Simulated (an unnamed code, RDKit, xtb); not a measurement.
# C4H11Ga: which of the isomers drawn lies lowest?, part 2 of 2

Which of a sample of isomers of C4H11Ga is the most stable in the gas at 298.15 K, and what are its properties? The sample is small against all isomers, and the most stable one of this formula need not be in it.

xtb, the unnamed code and PySCF; isolated molecules. Earlier steps stand in the parts before.

## (10) c570a at MP2/def2-TZVPP

The input, input.yaml:

```yaml
crystal:
  periodic: [false, false, false]
  atoms:
    - symbol: C
      position_ang: [1.882420, 0.762532, -0.707870]
    - symbol: C
      position_ang: [0.659170, 1.333930, 0.031816]
    - symbol: C
      position_ang: [-1.761657, 2.089395, -2.329649]
    - symbol: C
      position_ang: [-2.013437, -0.802972, -0.504325]
    - symbol: Ga
      position_ang: [-1.056671, 0.896657, -0.900863]
    - symbol: H
      position_ang: [1.971567, 1.162260, -1.740551]
    - symbol: H
      position_ang: [2.836348, 1.004660, -0.190648]
    - symbol: H
      position_ang: [1.840570, -0.344297, -0.793489]
    - symbol: H
      position_ang: [0.620391, 0.932744, 1.067304]
    - symbol: H
      position_ang: [0.751212, 2.437710, 0.120897]
    - symbol: H
      position_ang: [-2.868443, 2.154073, -2.296675]
    - symbol: H
      position_ang: [-1.496077, 1.664313, -3.322170]
    - symbol: H
      position_ang: [-1.339933, 3.112760, -2.280357]
    - symbol: H
      position_ang: [-3.113949, -0.675099, -0.553594]
    - symbol: H
      position_ang: [-1.743618, -1.224197, 0.484371]
    - symbol: H
      position_ang: [-1.743877, -1.558744, -1.274156]
basis:
  gaussian:
    orbitals: def2-TZVPP
correlation:
  method: mp2
  frozen_orbitals: {H: 0, C: 1, Ga: 9}
```

Command:

```bash
$ dft run input.yaml --threads 2 --pin off --max-ram 5220MiB --events-out events.jsonl --progress --plain --runs-dir runs
```

Log:

```text
Warning: RAYON_NUM_THREADS=2 ignored (pool sized by the plan → 2); use --threads N
Functional definition: HF
  name "HF"
  exchange = exact_x
  correlation = 0
1891 factors; integrals over basis functions are off by at most 1.4e-3 eV
mean field evaluation 1: about -56626.7723 eV, gradient 4.3e1 eV
mean field evaluation 2: about -56626.8967 eV, gradient 4.3e1 eV
mean field evaluation 4: about -56631.6744 eV, gradient 4.6e0 eV
mean field evaluation 8: about -56631.7383 eV, gradient 2.8e-1 eV
mean field -56631.73860551 eV, -2081.1780073815 hartree, gradient 2.9e-6 eV, S^2 0.000000; 0 other end points of the search recorded, 0 dependent functions left out
13 core orbitals not correlated: weight in the atoms' cores, before any rotation towards them, 1.000 or more for the frozen orbitals, at most 0.000 for the correlated occupied ones
reference -56631.73860551 eV, -2081.1780073815 hartree; 20, 20 occupied and 293, 293 virtual orbitals, 1891 factors
second order -25.94032977 eV of doubles, -0.00000000 eV of singles
Total energy: -56657.67893528 eV, -2082.1312969175 hartree
```

Wall time 10 s (2 threads of Intel Xeon Platinum 8488C (Sapphire Rapids), shared host); peak memory 1 GiB.

## (11) c174b at CCSD(T)/def2-SVP

The input, input.yaml:

```yaml
crystal:
  periodic: [false, false, false]
  atoms:
    - {symbol: C, position_ang: [1.491227, -0.207006, 2.664951]}
    - {symbol: C, position_ang: [-0.034234, -0.183232, -0.506740]}
    - {symbol: C, position_ang: [-1.564327, -0.291279, -0.392667]}
    - {symbol: C, position_ang: [0.383493, 0.536063, -1.795206]}
    - {symbol: Ga, position_ang: [0.667128, 0.743024, 1.129712]}
    - {symbol: H, position_ang: [1.007344, 0.097310, 3.616132]}
    - {symbol: H, position_ang: [1.439389, -1.309317, 2.570826]}
    - {symbol: H, position_ang: [2.560064, 0.085903, 2.745869]}
    - {symbol: H, position_ang: [0.509943, 2.330147, 1.200302]}
    - {symbol: H, position_ang: [0.391128, -1.211320, -0.508724]}
    - {symbol: H, position_ang: [-1.999845, -0.805578, -1.279958]}
    - {symbol: H, position_ang: [-2.046032, 0.709516, -0.340822]}
    - {symbol: H, position_ang: [-1.889246, -0.863431, 0.502325]}
    - {symbol: H, position_ang: [1.485485, 0.569218, -1.926622]}
    - {symbol: H, position_ang: [-0.036702, 0.033946, -2.696754]}
    - {symbol: H, position_ang: [0.019942, 1.586094, -1.812579]}
basis:
  gaussian: {orbitals: def2-SVP}
correlation: {method: ccsd_t, frozen_orbitals: {H: 0, C: 1, Ga: 9}}
```

Command:

```bash
$ dft run input.yaml --threads 2 --pin off --max-ram 5220MiB --events-out events.jsonl --progress --plain --runs-dir runs
```

Log (excerpt; [...] marks lines left out):

```text
Warning: RAYON_NUM_THREADS=2 ignored (pool sized by the plan → 2); use --threads N
Functional definition: HF
  name "HF"
[...]
1486 factors; integrals over basis functions are off by at most 1.2e-3 eV
[...]
mean field -56619.99969155 eV, -2080.7466102502 hartree, gradient 3.0e-6 eV, S^2 0.000000; 0 other end points of the search recorded, 0 dependent functions left out
13 core orbitals not correlated: weight in the atoms' cores, before any rotation towards them, 1.000 or more for the frozen orbitals, at most 0.000 for the correlated occupied ones
reference -56619.99969155 eV, -2080.7466102502 hartree; 20, 20 occupied and 110, 110 virtual orbitals, 1486 factors
second order -21.89483918 eV of doubles, -0.00000000 eV of singles
cycle   1  -22.62065263 eV  change   -7.3e-1 eV  update   1.1e-1
[...]
cycle   8  -23.42512451 eV  change    8.7e-6 eV  update   3.7e-5
perturbative correction -0.73047476 eV, -0.0268444522 hartree
Total energy: -56644.15529082 eV, -2081.6343121501 hartree
```

It took 28 s on 2 threads of Intel Xeon Platinum 8488C (Sapphire Rapids), shared host; peak memory 1.2 GiB.

## (12) Putting it together

Energies in kcal/mol from c570a; G adds the thermal terms to the CCSD(T)/def2-SVP + MP2/def2-TZVPP - MP2/def2-SVP energy. The columns left of the relaxed level are at the tight-binding geometries.

| label | SMILES | spin | GFN2-xTB | HF/STO-3G | r2SCAN-D4/def2-SVP | PBE-D3(BJ)/def2-SVP | HF/def2-SVP | MP2/def2-SVP | CCSD(T)/def2-SVP + MP2/def2-TZVPP - MP2/def2-SVP | G | share at equilibrium | T1 |
| --- | --- | --- | --- | --- | --- | --- | --- | --- | --- | --- | --- | --- |
| c570a | C[CH2][Ga]([CH3])[CH3] | singlet | 0.0 | 0.0 | 0.0 | 0.0 | 0.0 | 0.0 | 0.0 | 0.0 | 100.0 % | 0.009 |
| c174b | [CH3][GaH][CH](C)C | singlet | -5.0 | 9.8 | 7.0 | 6.6 | 7.0 | 6.7 | 9.1 | 8.2 | < 0.1 % | 0.009 |
| c443a | C[CH2][GaH][CH2]C | singlet | -2.3 | 11.5 | 9.3 | 7.9 | 7.5 | 8.6 | 11.1 | 10.7 | < 0.1 % | 0.009 |

Lowest found: c570a, `C[CH2][Ga]([CH3])[CH3]`, a singlet. Bond lengths: C1–C2 1.539 Å, C2–Ga5 2.001 Å, C3–Ga5 1.990 Å, C4–Ga5 1.990 Å, C1–H6 1.111 Å, C1–H7 1.112 Å, C1–H8 1.111 Å, C2–H9 1.111 Å, C2–H10 1.111 Å, C3–H11 1.109 Å, C3–H12 1.112 Å, C3–H13 1.108 Å, C4–H14 1.109 Å, C4–H15 1.108 Å, C4–H16 1.112 Å. Some angles: C1–C2–Ga5 112.1°, C2–Ga5–C3 120.5°, C2–Ga5–C4 120.4°, C3–Ga5–C4 119.0°, C1–C2–H9 110.0°, C1–C2–H10 110.0°, Ga5–C2–H9 109.0°, Ga5–C2–H10 109.0°, C2–C1–H6 112.1°, C2–C1–H7 112.2°.

```xyz
16

C     1.8824    0.7625   -0.7079
C     0.6592    1.3339    0.0318
C    -1.7617    2.0894   -2.3296
C    -2.0134   -0.8030   -0.5043
Ga   -1.0567    0.8967   -0.9009
H     1.9716    1.1623   -1.7406
H     2.8363    1.0047   -0.1906
H     1.8406   -0.3443   -0.7935
H     0.6204    0.9327    1.0673
H     0.7512    2.4377    0.1209
H    -2.8684    2.1541   -2.2967
H    -1.4961    1.6643   -3.3222
H    -1.3399    3.1128   -2.2804
H    -3.1139   -0.6751   -0.5536
H    -1.7436   -1.2242    0.4844
H    -1.7439   -1.5587   -1.2742
```

## (13) Results

What follows sums up all 2 parts.

| quantity | value |
| --- | --- |
| lowest structure found | C[CH2][Ga]([CH3])[CH3], singlet |
| next finalist | [CH3][GaH][CH](C)C, singlet, 8.2 kcal/mol higher in G |
| share at equilibrium, among the finalists | 100.0 % |
| funnel | 9 starts, 4 minima at GFN2-xTB, 6 screening runs, 3 relaxed, 3 ranked |

**Reading.** `C[CH2][Ga]([CH3])[CH3]` comes out lowest. Among the finalists first place is clear (8.2 kcal/mol); structures outside the list aren't covered. HF/STO-3G, r2SCAN-D4/def2-SVP, PBE-D3(BJ)/def2-SVP, HF/def2-SVP and MP2/def2-SVP already put its bonding pattern lowest among the structures in one piece; GFN2-xTB favours the singlet [CH3][GaH][CH](C)C (c174c, not a finalist). The search is not exhaustive (a finite list of starts, one conformer a finalist), so a lower isomer can't be ruled out. Only 3 drawn patterns were tried, so whole families of isomers are missing, and the result ranks this sample alone.
